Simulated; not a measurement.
**GaHClO (quartet): geometry optimisation**

Method: UKS PBE0/def2-TZVP; program: unnamed code, Gaussian basis.

**1. The system as given**

4 atoms, charge 0, spin multiplicity 4.

Atoms are counted from 1 here; the program's logs count them from 0.

Bond lengths: O2–Ga3 1.734 Å.

The start was built by rule and, where that kept it together, relaxed with GFN2-xTB. Sticks and bond lists go by distance. No spin-orbit coupling is included. 

**2. The run**

Input file in.yaml:

```yaml
crystal:
  periodic: [false, false, false]
  atoms:
    - {symbol: Cl, position_ang: [-2.296145, -0.154394, -0.002432]}
    - {symbol: O, position_ang: [-0.321953, 0.715227, 0.005500]}
    - {symbol: Ga, position_ang: [1.204985, -0.105819, -0.000205]}
    - {symbol: H, position_ang: [2.521067, 1.397438, 0.012405]}
basis:
  gaussian: {orbitals: def2-TZVP}
magnetization: {spin_polarized: true, initial_magnetization: 3}
hamiltonian: {xc: pbe0}
relax: {f_tol: 0.004, max_steps: 80}
```

Run with:

```sh
> dft run in.yaml --threads 1 --pin off --events-out ev --progress --plain --max-ram 2176MiB
```

**Question.** How long does this run take on 1 thread of Arm Neoverse V1, shared host, and how much memory does it need?

About 3 min, with a peak of 0.47 GiB.
